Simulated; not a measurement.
# ReP6W: one candidate structure, part 2 of 2

Where does ReP6W go from the start given, ZrTiF6 type (Fm-3m, No. 225)?

DFT PBE, scalar-relativistic, plane waves, PAW.

### Step 4. Full relaxation

input.yaml

```yaml
crystal:
  lattice:
    - [0.0, 4.6761109907, 4.6761109907]
    - [4.6761109907, 0.0, 4.6761109907]
    - [4.6761109907, 4.6761109907, 0.0]
  atoms:
    - { symbol: Re, position: [0.0, 0.0, 0.0] }
    - { symbol: P, position: [0.2488014428, 0.2488014428, 0.7511985572] }
    - { symbol: P, position: [0.7511985572, 0.7511985572, 0.2488014428] }
    - { symbol: P, position: [0.7511985572, 0.2488014428, 0.2488014428] }
    - { symbol: P, position: [0.2488014428, 0.7511985572, 0.7511985572] }
    - { symbol: P, position: [0.2488014428, 0.7511985572, 0.2488014428] }
    - { symbol: P, position: [0.7511985572, 0.2488014428, 0.7511985572] }
    - { symbol: W, position: [0.5, 0.5, 0.5] }
basis:
  ecutwfc: 420
kpoints:
  mp_grid: { grid: [8, 8, 8] }
hamiltonian:
  xc: pbe
scf:
  occupations: { method: gaussian, width: 0.1 }
output:
  forces: true
  stress: true
  eigenvalues: true
  write_density: true
  write_potential: true
  elf: true
  volumetric_format: npy
relax:
  adjacent_minimum: "off"
  f_tol: 0.01
  max_steps: 80
  cell: { stress_tol: 0.05 }
```

Launch:

```console
dft run input.yaml --threads 1 --pin off --max-ram 2560MiB --backend cpu --events-out ev --progress --plain --runs-dir out
```

What it wrote:

```text
Warning: RAYON_NUM_THREADS=1 ignored (pool sized by the plan → 1); use --threads N
[... 10 set-up lines as earlier in the session ...]
Crystal: 8 atoms, lattice volume = 204.496 Å³
Basis set: ecut = 420 eV, 4015 PW (Γ), exchange–correlation on 90×90×90 points (8 copies of the dense FFT grid, shifted against one another)
Bands: 38, of which v1, the nominal top of the filled ones, is band 30 counted from 1 (29 counted from 0)
[... 1 set-up line as earlier in the session ...]
Space group: Fm-3m (ITA 225), of the structure as read, at distance tolerance 5.9e-5 Å
k-points: 29 of 512
[... 10 set-up lines as earlier in the session ...]
SCF iter   1: F=—  HF=-25781.999649 eV  |F-HF|=—  |Δ(HF+E_count)|=         —  Δρ=5.35e-3  dr2=8.48e-2  ethr=1.77e-3  ⟨swp⟩=8.0  Hψ=5458  notcnv=0
preconditioner: auto → LDOS  [metal: Δε(μ)=0.022 eV  Ē_g=6.541 eV  σ=0.100 eV  W_gap=0.12  n_scr=26 (ndim 8)  ℏωp=17.0 eV  f_vac=0.093  D(μ)=6.77/eV (n_scr^D=58)  β→1.0]
SCF iter   2: F=—  HF=-25782.003525 eV  |F-HF|=—  |Δ(HF+E_count)|=   3.88e-3  Δρ=4.04e-3  dr2=6.37e-2  ethr=1.44e-4  ⟨swp⟩=2.0  Hψ=2365  notcnv=0  defer=42
SCF iter   3: F=—  HF=-25781.994375 eV  |F-HF|=—  |Δ(HF+E_count)|=   9.15e-3  Δρ=4.60e-4  dr2=4.67e-4  ethr=1.08e-4  ⟨swp⟩=2.0  Hψ=1594  notcnv=0  defer=42
SCF iter   4: F=—  HF=-25781.994719 eV  |F-HF|=—  |Δ(HF+E_count)|=   3.44e-4  Δρ=1.39e-4  dr2=5.68e-5  ethr=7.91e-7  ⟨swp⟩=3.3  Hψ=2371  notcnv=0  defer=42
SCF iter   5: F=—  HF=-25781.994601 eV  |F-HF|=—  |Δ(HF+E_count)|=   1.18e-4  Δρ=3.73e-5  dr2=4.16e-6  ethr=9.63e-8  ⟨swp⟩=2.1  Hψ=1758  notcnv=0  defer=19
SCF iter   6: F=—  HF=-25781.994604 eV  |F-HF|=—  |Δ(HF+E_count)|=   2.18e-6  Δρ=1.17e-5  dr2=2.93e-7  ethr=7.06e-9  ⟨swp⟩=2.0  Hψ=1478  notcnv=0  defer=19
SCF iter   7: F=-25781.994604 eV  HF=-25781.994604 eV  |F-HF|=1.90e-8  |Δ(HF+E_count)|=   2.18e-7  Δρ=2.88e-6  dr2=3.86e-8  ethr=1.69e-10  ⟨swp⟩=16.9  Hψ=9571  notcnv=0
SCF 1 converged in 7 iterations: F = -25781.994604 eV  dr2 = 3.86e-8
relax step   1: F+E_penalty+E_count = -25781.99460377 eV  Δ(F+E_penalty+E_count) = +0.000e0 eV  max|allowed force component| = 3.017e-2 eV/Å  Δτ_max = 0.0000 Å  P = -0.068 GPa  Ω = 204.496 Å³  (7 SCF iters, dr2 threshold 1.00e-7 eV, accepted)
Crystal: 8 atoms, lattice volume = 204.323 Å³
[... 2 set-up lines as earlier in the session ...]
iter 1 solved again at ethr=4.10e-7 eV; its pass at ethr=3.10e-3 eV (dr2=2.42e-4 eV) is discarded
SCF iter   1: F=—  HF=-25781.994888 eV  |F-HF|=—  |Δ(HF+E_count)|=         —  Δρ=1.95e-4  dr2=2.38e-4  ethr=4.10e-7  ⟨swp⟩=2.1  Hψ=4609  notcnv=0
preconditioner: auto → LDOS  [metal: Δε(μ)=0.016 eV  Ē_g=6.529 eV  σ=0.100 eV  W_gap=0.09  n_scr=26 (ndim 8)  ℏωp=17.0 eV  f_vac=0.098  D(μ)=6.66/eV (n_scr^D=58)  β→1.0]
SCF iter   2: F=—  HF=-25781.994868 eV  |F-HF|=—  |Δ(HF+E_count)|=   2.00e-5  Δρ=1.43e-4  dr2=1.15e-4  ethr=4.04e-7  ⟨swp⟩=2.0  Hψ=1515  notcnv=0
SCF iter   3: F=—  HF=-25781.994872 eV  |F-HF|=—  |Δ(HF+E_count)|=   4.20e-6  Δρ=1.80e-5  dr2=1.50e-6  ethr=1.94e-7  ⟨swp⟩=2.0  Hψ=1374  notcnv=0
SCF iter   4: F=—  HF=-25781.994743 eV  |F-HF|=—  |Δ(HF+E_count)|=   1.29e-4  Δρ=3.11e-6  dr2=2.49e-8  ethr=9.64e-11  ⟨swp⟩=10.4  Hψ=9355  notcnv=0
SCF iter   5: F=-25781.994743 eV  HF=-25781.994743 eV  |F-HF|=2.05e-9  |Δ(HF+E_count)|=   6.95e-9  Δρ=1.06e-6  dr2=4.70e-9  ethr=4.22e-11  ⟨swp⟩=7.8  Hψ=7551  notcnv=0
SCF 2 converged in 5 iterations: F = -25781.994743 eV  dr2 = 4.70e-9
relax step   2: F+E_penalty+E_count = -25781.99474282 eV  Δ(F+E_penalty+E_count) = -1.391e-4 eV  max|allowed force component| = 1.011e-2 eV/Å  Δτ_max = 0.0013 Å  P = +0.013 GPa  Ω = 204.323 Å³  energy of the carried Pulay correction = +3.345e-5 eV  (5 SCF iters, dr2 threshold 5.69e-8 eV, accepted)
Crystal: 8 atoms, lattice volume = 204.351 Å³
iter 1 solved again at ethr=2.48e-8 eV; its pass at ethr=3.10e-3 eV (dr2=1.46e-5 eV) is discarded
SCF iter   1: F=—  HF=-25781.994868 eV  |F-HF|=—  |Δ(HF+E_count)|=         —  Δρ=4.72e-5  dr2=1.43e-5  ethr=2.48e-8  ⟨swp⟩=1.6  Hψ=4544  notcnv=0
preconditioner: auto → LDOS  [metal: Δε(μ)=0.016 eV  Ē_g=6.528 eV  σ=0.100 eV  W_gap=0.09  n_scr=26 (ndim 8)  ℏωp=17.0 eV  f_vac=0.098  D(μ)=6.67/eV (n_scr^D=58)  β→1.0]
SCF iter   2: F=—  HF=-25781.994875 eV  |F-HF|=—  |Δ(HF+E_count)|=   7.30e-6  Δρ=3.44e-5  dr2=7.03e-6  ethr=2.43e-8  ⟨swp⟩=2.0  Hψ=1531  notcnv=0
SCF iter   3: F=—  HF=-25781.994872 eV  |F-HF|=—  |Δ(HF+E_count)|=   3.09e-6  Δρ=3.98e-6  dr2=7.90e-8  ethr=1.19e-8  ⟨swp⟩=2.1  Hψ=1429  notcnv=0
SCF iter   4: F=—  HF=-25781.994748 eV  |F-HF|=—  |Δ(HF+E_count)|=   1.24e-4  Δρ=5.33e-7  dr2=6.02e-10  ethr=1.08e-11  ⟨swp⟩=10.9  Hψ=7877  notcnv=0
SCF iter   5: F=-25781.994748 eV  HF=-25781.994748 eV  |F-HF|=3.64e-11  |Δ(HF+E_count)|=  1.38e-10  Δρ=1.52e-7  dr2=9.76e-11  ethr=1.02e-12  ⟨swp⟩=6.2  Hψ=6354  notcnv=0
SCF 3 converged in 5 iterations: F = -25781.994748 eV  dr2 = 9.76e-11
relax step   3: F+E_penalty+E_count = -25781.99474813 eV  Δ(F+E_penalty+E_count) = -5.311e-6 eV  max|allowed force component| = 3.374e-5 eV/Å  Δτ_max = 0.0003 Å  P = -0.000 GPa  Ω = 204.351 Å³  energy of the carried Pulay correction = +2.805e-5 eV  (5 SCF iters, dr2 threshold 6.38e-9 eV, accepted)
[... 1 set-up line as earlier in the session ...]
iter 1 solved again at ethr=4.75e-7 eV; its pass at ethr=3.10e-3 eV (dr2=2.80e-4 eV) is discarded
SCF iter   1: F=—  HF=-25781.994834 eV  |F-HF|=—  |Δ(HF+E_count)|=         —  Δρ=1.87e-6  dr2=2.79e-9  ethr=4.75e-7  ⟨swp⟩=3.6  Hψ=8567  notcnv=0
eigensolver tolerance schedule: the retry pair's looser diagonalisation over-reported the residual by 100346.13 of it (diagonalisation noise at an unbounded share of the residual, at the tolerance the schedule requests for it); recorded, not acted on — ethr = c·dr2/N_el stays at c = 1.0e-1
SCF iter   2: F=—  HF=-25781.994713 eV  |F-HF|=—  |Δ(HF+E_count)|=   1.20e-4  Δρ=1.46e-6  dr2=3.76e-9  ethr=4.73e-12  ⟨swp⟩=5.1  Hψ=3754  notcnv=0
SCF iter   3: F=—  HF=-25781.994713 eV  |F-HF|=—  |Δ(HF+E_count)|=  8.91e-10  Δρ=5.31e-7  dr2=5.46e-10  ethr=4.73e-12  ⟨swp⟩=2.0  Hψ=1658  notcnv=0
SCF iter   4: F=—  HF=-25781.994713 eV  |F-HF|=—  |Δ(HF+E_count)|=    0.00e0  Δρ=3.12e-7  dr2=2.01e-10  ethr=1.00e-12  ⟨swp⟩=2.2  Hψ=1701  notcnv=0
SCF iter   5: F=-25781.994713 eV  HF=-25781.994713 eV  |F-HF|=7.28e-12  |Δ(HF+E_count)|=  1.09e-11  Δρ=6.00e-8  dr2=1.15e-11  ethr=1.00e-12  ⟨swp⟩=8.6  Hψ=6878  notcnv=0
SCF 4 converged in 5 iterations: F = -25781.994713 eV  dr2 = 1.15e-11
relax step   4: F+E_penalty+E_count = -25781.99471338 eV  Δ(F+E_penalty+E_count) = +3.476e-5 eV  max|allowed force component| = 3.011e-5 eV/Å  Δτ_max = 0.0000 Å  P = -0.000 GPa  Ω = 204.351 Å³  stress off target by 1.52e-4 GPa  SCF on the basis re-selected at this cell (its energy is not comparable with the rows above)  (5 SCF iters)
basis re-selected at this cell: Δ(F+E_penalty+E_count) = +3.476e-5 eV, ΔP = -0.000 GPa vs the last step (what re-selecting the basis moved, of the pressure what is left beyond the Pulay correction that the steps carried, after the strain that the cell walked since its last selection, with what the two solves' SCF thresholds leave and, on support functions, any second-order correction that the steps lacked; it is no measure of the basis error at this ecutwfc). This SCF's stress stands 1.52e-4 GPa from its target on what of the cell is left free (relax.cell.stress_tol is 5.00e-2 GPa) and its largest allowed force component is 3.01e-5 eV/Å (relax.f_tol is 1.00e-2 eV/Å): within both
SCF converged after 5 iterations
Free energy (F): -25781.994713 eV
Harris-Foulkes:  -25781.994713 eV  (|F-HF|=7.28e-12)
Internal energy: -25781.961354 eV  (E = F + TS)
E sigma→0 (E₀):  -25781.978033 eV
Entropy (-TS):   -0.033360 eV (-4.170 meV/atom)
Fermi energy:    6.232358 eV
--- Per-component energies (eV) ---
  E_band       = -660.376979
  E_kinetic    = 1400.298176
  E_local      = -4646.598180  (includes V_loc(G=0)·N_el)
  E_nonlocal   = 252.087865
  E_hartree    = 1771.104477
  E_xc         = -1030.454854
  E_vxc        = -894.739087  (∫ρ·V_xc dr)
  E_paw        = -20637.486701  (= ΣΔE_a)
  E_vpaw       = -313.634694  (= ΣTr[D̂ρ^β])
  E_aug_tail   = -0.000116  (compensation charges beyond the density's cutoff)
  E_ewald      = -2890.912021
  E_smearing   = -0.033360  (= −TS)
  E_closure    = 0.000000  (closes the sum)
  Σ components = -25781.994713   (vs F -25781.994713, Δ=0.00e0)
--- Forces (eV/Å), atoms counted from 1 ---
  atom   1  Re    -0.00000000    -0.00000000     0.00000000
  atom   2  P     -0.00000000     0.00000000    -0.00003011
  atom   3  P      0.00000000    -0.00000000     0.00003011
  atom   4  P     -0.00003011     0.00000000    -0.00000000
  atom   5  P      0.00003011     0.00000000    -0.00000000
  atom   6  P     -0.00000000    -0.00003011     0.00000000
  atom   7  P      0.00000000     0.00003011    -0.00000000
  atom   8  W      0.00000000    -0.00000000     0.00000000
  max |Σ_I F_I| component: 1.16e-17 eV/Å
--- Stress (GPa, compression-positive) ---
       -0.000152      -0.000000      -0.000000
       -0.000000      -0.000152      -0.000000
       -0.000000      -0.000000      -0.000152
  P = ⅓ Tr σ = -0.0002 GPa (-0.002 kbar)
--- Band table (eV; the first three rows and the last of 29) ---
  k-point 0: bands = ["-74.5952", "-68.2311", "-36.5527", "-36.5527", "-36.5527", "-32.5687", "-32.5687", "-32.5687", "-6.2588", "-3.9411", "-3.9411", "-3.5557", "-3.5557", "-3.5557", "-0.8765", "1.0219", "1.0219", "1.2019", "1.2019", "1.2019", "2.5691", "2.5691", "2.5691", "4.1105", "4.1105", "4.1105", "6.0252", "6.0252", "6.0252", "7.1465", "7.1465", "7.1465", "7.3259", "7.3259", "8.0633", "8.0633", "8.0633", "8.1865"]
  k-point 1: bands = ["-74.5952", "-68.2311", "-36.5526", "-36.5526", "-36.5526", "-32.5687", "-32.5687", "-32.5687", "-6.1975", "-3.9323", "-3.9323", "-3.7806", "-3.5779", "-3.5779", "-0.6083", "1.0911", "1.0911", "1.2684", "1.2746", "1.2746", "2.4169", "2.5218", "2.5218", "3.9495", "3.9495", "4.0910", "6.0799", "6.1453", "6.1453", "6.6381", "6.6381", "6.9889", "7.8792", "7.8792", "7.9432", "8.0025", "8.0025", "8.0746"]
  k-point 2: bands = ["-74.5952", "-68.2311", "-36.5527", "-36.5526", "-36.5526", "-32.5687", "-32.5687", "-32.5687", "-6.0154", "-4.2704", "-3.9053", "-3.9053", "-3.6365", "-3.6365", "-0.0136", "1.2612", "1.2612", "1.4847", "1.5107", "1.5107", "2.0640", "2.3735", "2.3735", "3.5583", "3.5583", "3.8881", "6.2170", "6.2170", "6.2413", "6.5011", "6.5011", "6.7525", "7.4318", "7.4318", "7.6348", "7.8083", "7.9403", "7.9403"]
  k-point 28: bands = ["-74.5952", "-68.2311", "-36.5527", "-36.5527", "-36.5526", "-32.5687", "-32.5687", "-32.5687", "-5.3715", "-5.1945", "-3.8278", "-3.8032", "-3.7706", "-3.7706", "0.3890", "0.5767", "1.6431", "1.6431", "1.6911", "1.9265", "2.3340", "2.9126", "2.9281", "2.9281", "4.1039", "4.1039", "4.9181", "4.9181", "5.4812", "5.5564", "6.5247", "6.5247", "7.5611", "7.5611", "8.0172", "8.1655", "8.2233", "8.3381"]
--- Relaxed structure (3 steps of the walk, 3 accepted, 1 SCFs on fresh bases) ---
  F+E_penalty+E_count = -25781.99471338 eV   max|allowed force component| = 3.011e-5 eV/Å   (the final SCF, on the basis selected at the relaxed cell)
  cell:  # Å, volume = 204.3512 Å³
    - [1.0838115063329964e-33, 4.675008391820831, 4.675008391820831]
    - [4.675008391820831, 4.498258122790638e-34, 4.675008391820831]
    - [4.675008391820831, 4.675008391820831, 6.562779466978509e-34]
  atoms:
    - { symbol: Re, position: [-7.245618839577675e-22, -7.245618839577664e-22, -7.245618839577598e-22] }
    - { symbol: P, position: [0.2487007476827719, 0.2487007476827719, 0.7512992523172282] }
    - { symbol: P, position: [0.751299252317228, 0.751299252317228, 0.24870074768277195] }
    - { symbol: P, position: [0.7512992523172282, 0.2487007476827719, 0.24870074768277184] }
    - { symbol: P, position: [0.24870074768277195, 0.751299252317228, 0.7512992523172279] }
    - { symbol: P, position: [0.2487007476827719, 0.7512992523172282, 0.24870074768277184] }
    - { symbol: P, position: [0.751299252317228, 0.24870074768277195, 0.7512992523172279] }
    - { symbol: W, position: [0.5, 0.5, 0.5] }
```

Run time: 55 s. Hardware: 1 thread of Arm Neoverse V2, shared host; peak memory 0.54 GiB.

The steps of the relaxation:

| step | E - E(step 1) (eV/cell) | largest force component (eV/Å) | pressure (GPa) | volume (Å³) |
| --- | --- | --- | --- | --- |
| 1 | 0.0000 | 0.0302 | -0.07 | 204.50 |
| 2 | -0.0001 | 0.0101 | 0.01 | 204.32 |
| 3 | -0.0001 | 0.0000 | 0.00 | 204.35 |
| 4 | -0.0001 | 0.0000 | 0.00 | 204.35 |

Step 1 is the start. Step 4 repeats the geometry before it on a plane-wave basis chosen anew for that cell, so its energy need not be comparable with the rows above.

Lengths and angles in the start's conventional setting:

|  | before | after | change |
| --- | --- | --- | --- |
| a (Å) | 9.352 | 9.350 | 0.0 % |
| b (Å) | 9.352 | 9.350 | 0.0 % |
| c (Å) | 9.352 | 9.350 | 0.0 % |
| volume (Å³/atom) | 25.56 | 25.54 | -0.1 % |
| shortest distance (Å) | 2.327 | 2.325 | -0.1 % |
| space group (0.01 Å) | Fm-3m | Fm-3m | same |

The run keeps the 48 symmetry operations of the start, so it could not have lowered the symmetry.

The maps below are laid out on this run's own conventional cell (a, b, c = 9.350, 9.350, 9.350 Å).

Density in a lattice plane of the grid's cell (edges 9.35 and 9.35 Å, at 0.000 of the third edge), which holds Re and P and W.

Values in e/Å³, 12 rows by 12 columns:
```
1.94 0.50 0.40 0.57 0.39 0.45 1.95 0.45 0.39 0.57 0.40 0.50
0.87 0.40 0.09 0.07 0.09 0.39 0.85 0.39 0.09 0.07 0.09 0.40
0.02 0.57 0.07 0.02 0.07 0.57 0.02 0.57 0.07 0.02 0.07 0.57
0.85 0.39 0.09 0.07 0.09 0.40 0.87 0.40 0.09 0.07 0.09 0.39
1.95 0.45 0.39 0.57 0.40 0.50 1.94 0.50 0.40 0.57 0.39 0.45
3.54 1.95 0.85 0.02 0.87 1.94 6.35 1.94 0.87 0.02 0.85 1.95
1.95 0.45 0.39 0.57 0.40 0.50 1.94 0.50 0.40 0.57 0.39 0.45
0.85 0.39 0.09 0.07 0.09 0.40 0.87 0.40 0.09 0.07 0.09 0.39
0.02 0.57 0.07 0.02 0.07 0.57 0.02 0.57 0.07 0.02 0.07 0.57
0.87 0.40 0.09 0.07 0.09 0.39 0.85 0.39 0.09 0.07 0.09 0.40
1.94 0.50 0.40 0.57 0.39 0.45 1.95 0.45 0.39 0.57 0.40 0.50
6.35 1.94 0.87 0.02 0.85 1.95 3.54 1.95 0.85 0.02 0.87 1.94
```
Columns run along the first of these edges and rows up along the second, over one cell in 12 and 12 even steps from the bottom left corner. Atoms in the plane (fractional): Re at (0.00, 0.00), Re at (0.50, 0.50), P at (0.00, 0.25), P at (0.50, 0.75), P at (0.00, 0.75), P at (0.50, 0.25), P at (0.25, 0.00), P at (0.75, 0.50), P at (0.25, 0.50), P at (0.75, 1.00), W at (0.00, 0.50), W at (0.50, 0.00).

ELF in the same plane.

Ten even steps from ' ' (0.00) to '@' (0.84):
```
%%%%--++@@##::%%@@====%%##%%====@@%%--##@@++--%%
------==##@@@@@@%%==::------::==##@@@@@@##==----
@@%%##==::==++==--==##%%%%%%##==--==++==::==##%%
==##@@**::    ..::##@@%%==%%@@##::..    ::**@@##
    @@%%--      --%%@@      @@%%--      --%%@@  
==%%@@##::..    ::**@@##==##@@**::    ..::##@@%%
%%%%##==--==++==::==##%%@@%%##==::==++==--==##%%
----::==%%@@@@@@##==----------==##@@@@@@##==::--
##%%====@@%%::##@@++--%%%%%%--++@@##--%%@@====%%
  ****==@@::  ..@@++++%%::%%++++@@..  ::@@==****
##%%====@@%%--##@@++--%%%%%%--++@@##::%%@@====%%
----::==##@@@@@@##==----------==##@@@@@@%%==::--
%%%%##==--==++==::==##%%@@%%##==::==++==--==##%%
==%%@@##::..    ::**@@##==##@@**::    ..::##@@%%
    @@%%--      --%%@@      @@%%--      --%%@@  
==##@@**::    ..::##@@%%==%%@@##::..    ::**@@##
@@%%##==::==++==--==##%%%%%%##==--==++==::==##%%
------==##@@@@@@##==::------::==%%@@@@@@##==----
%%%%--++@@##--%%@@====%%##%%====@@%%::##@@++--%%
::%%++++@@..  ::@@==****  ****==@@::  ..@@++++%%
```
Columns run along the first of these edges and rows up along the second, over one cell in 24 and 20 even steps from the bottom left corner. Atoms in the plane (fractional): Re at (0.00, 0.00), Re at (0.50, 0.50), P at (0.00, 0.25), P at (0.50, 0.75), P at (0.00, 0.75), P at (0.50, 0.25), P at (0.25, 0.00), P at (0.75, 0.50), P at (0.25, 0.50), P at (0.75, 1.00), W at (0.00, 0.50), W at (0.50, 0.00).

Both are smooth fields of the valence electrons: close to the nuclei they are not physical.

Outside the cores ELF peaks at 0.85 beside P, off the lines to its neighbours, 0.8 Å from P; 0.84 in the shell around P, 0.8 Å from P.

### Step 5. Variant: xc revpbe, hubbard.sites [{species: W, l: d, u_eff: 3.0}], hubbard.double_counting amf, ecutwfc left out

input.yaml

```yaml
crystal:
  lattice:
    - [0.0, 4.6750083918, 4.6750083918]
    - [4.6750083918, 0.0, 4.6750083918]
    - [4.6750083918, 4.6750083918, 0.0]
  atoms:
    - { symbol: Re, position: [0.0, 0.0, 0.0] }
    - { symbol: P, position: [0.2487007477, 0.2487007477, 0.7512992523] }
    - { symbol: P, position: [0.7512992523, 0.7512992523, 0.2487007477] }
    - { symbol: P, position: [0.7512992523, 0.2487007477, 0.2487007477] }
    - { symbol: P, position: [0.2487007477, 0.7512992523, 0.7512992523] }
    - { symbol: P, position: [0.2487007477, 0.7512992523, 0.2487007477] }
    - { symbol: P, position: [0.7512992523, 0.2487007477, 0.7512992523] }
    - { symbol: W, position: [0.5, 0.5, 0.5] }
kpoints:
  mp_grid: { grid: [8, 8, 8] }
hamiltonian:
  xc: revpbe
  hubbard: { sites: [{ species: W, l: d, u_eff: 3.0 }], double_counting: amf }
scf:
  occupations: { method: gaussian, width: 0.1 }
output:
  forces: true
  eigenvalues: true
  stress: true
```

Launch:

```console
dft run input.yaml --threads 1 --pin off --max-ram 2560MiB --backend cpu --events-out ev --progress --plain --runs-dir out
```

What it wrote, cut to the lines that bear on the results:

```text
Warning: RAYON_NUM_THREADS=1 ignored (pool sized by the plan → 1); use --threads N
Re: projections on atomic orbitals take those of the free atom [Kr 4d10 4f14] 5s2 5p6 5d5 6s2, of charge +0.00 (hamiltonian.pseudopotentials.projection_atoms); the dataset's partial waves leave at most 7.1e-5 of an orbital's norm unspanned inside its sphere
P: projections on atomic orbitals take those of the free atom [Ne] 3s2 3p3, of charge +0.00 (hamiltonian.pseudopotentials.projection_atoms); the dataset's partial waves leave at most 1.0e-7 of an orbital's norm unspanned inside its sphere
W: projections on atomic orbitals take those of the free atom [Kr 4d10 4f14] 5s2 5p6 5d4 6s2, of charge +0.00 (hamiltonian.pseudopotentials.projection_atoms); the dataset's partial waves leave at most 6.5e-5 of an orbital's norm unspanned inside its sphere
[...]
[... 1 set-up line as earlier in the session ...]
[...]
SCF converged after 9 iterations
Free energy (F): -25814.384526 eV
[...]
E sigma→0 (E₀):  -25814.367603 eV
Entropy (-TS):   -0.033845 eV (-4.231 meV/atom)
Fermi energy:    6.304371 eV
[...]
DFT+U double counting: amf (around mean field; hamiltonian.hubbard.double_counting)
--- Forces (eV/Å), atoms counted from 1 ---
  atom   1  Re     0.00000000    -0.00000000     0.00000000
  atom   2  P      0.00000000     0.00000000    -0.00461658
  atom   3  P      0.00000000     0.00000000     0.00461658
  atom   4  P     -0.00461658     0.00000000     0.00000000
  atom   5  P      0.00461658    -0.00000000     0.00000000
  atom   6  P     -0.00000000    -0.00461658     0.00000000
  atom   7  P      0.00000000     0.00461658    -0.00000000
  atom   8  W     -0.00000000     0.00000000    -0.00000000
[...]
--- Stress (GPa, compression-positive) ---
        1.142144      -0.000000       0.000000
       -0.000000       1.142144       0.000000
        0.000000       0.000000       1.142144
  P = ⅓ Tr σ = 1.1421 GPa (11.421 kbar)
--- Band table (eV; the first three rows and the last of 29) ---
[...]
Occupation matrices written to <dir>
```

Wall time 17 s (1 thread of Arm Neoverse V2, shared host); peak memory 0.68 GiB.

```csv
run,ending,energy change,pressure (GPa),gap (eV),force (eV/Å),cycles,time
step 4,converged,-,0.0,0.00,0.00,-,55 s
variant,converged,not comparable,1.1,0.00,0.00,9,17 s
```

After a change of functional the difference of the totals has no physical meaning; the pressure goes from 0.0 to 1.1 GPa. The Hubbard U changed too.

### Step 6. Results

The summary covers parts 1 to 2. Changes of volume or cell count from the first structure of part 1.

Formation energies count from the elements, computed with the same settings in runs not shown here.

| quantity | value |
| --- | --- |
| cell (conventional) | a = 9.350 Å, b = 9.350 Å, c = 9.350 Å, α = 90.00°, β = 90.00°, γ = 90.00° |
| space group | Fm-3m (No. 225) |
| volume | 25.54 Å³/atom |
| gap on the mesh | none (metal) |
| formation energy from the elements | +0.621 eV/atom |

What this shows: The space group stayed Fm-3m, and from the first guess the volume went from 22.53 to 25.54 Å³/atom. The formation energy of +0.62 eV/atom is positive, so the elements lie lower than this structure; another structure of the compound can lie lower. The runs treat Re, W without spin-orbit coupling.
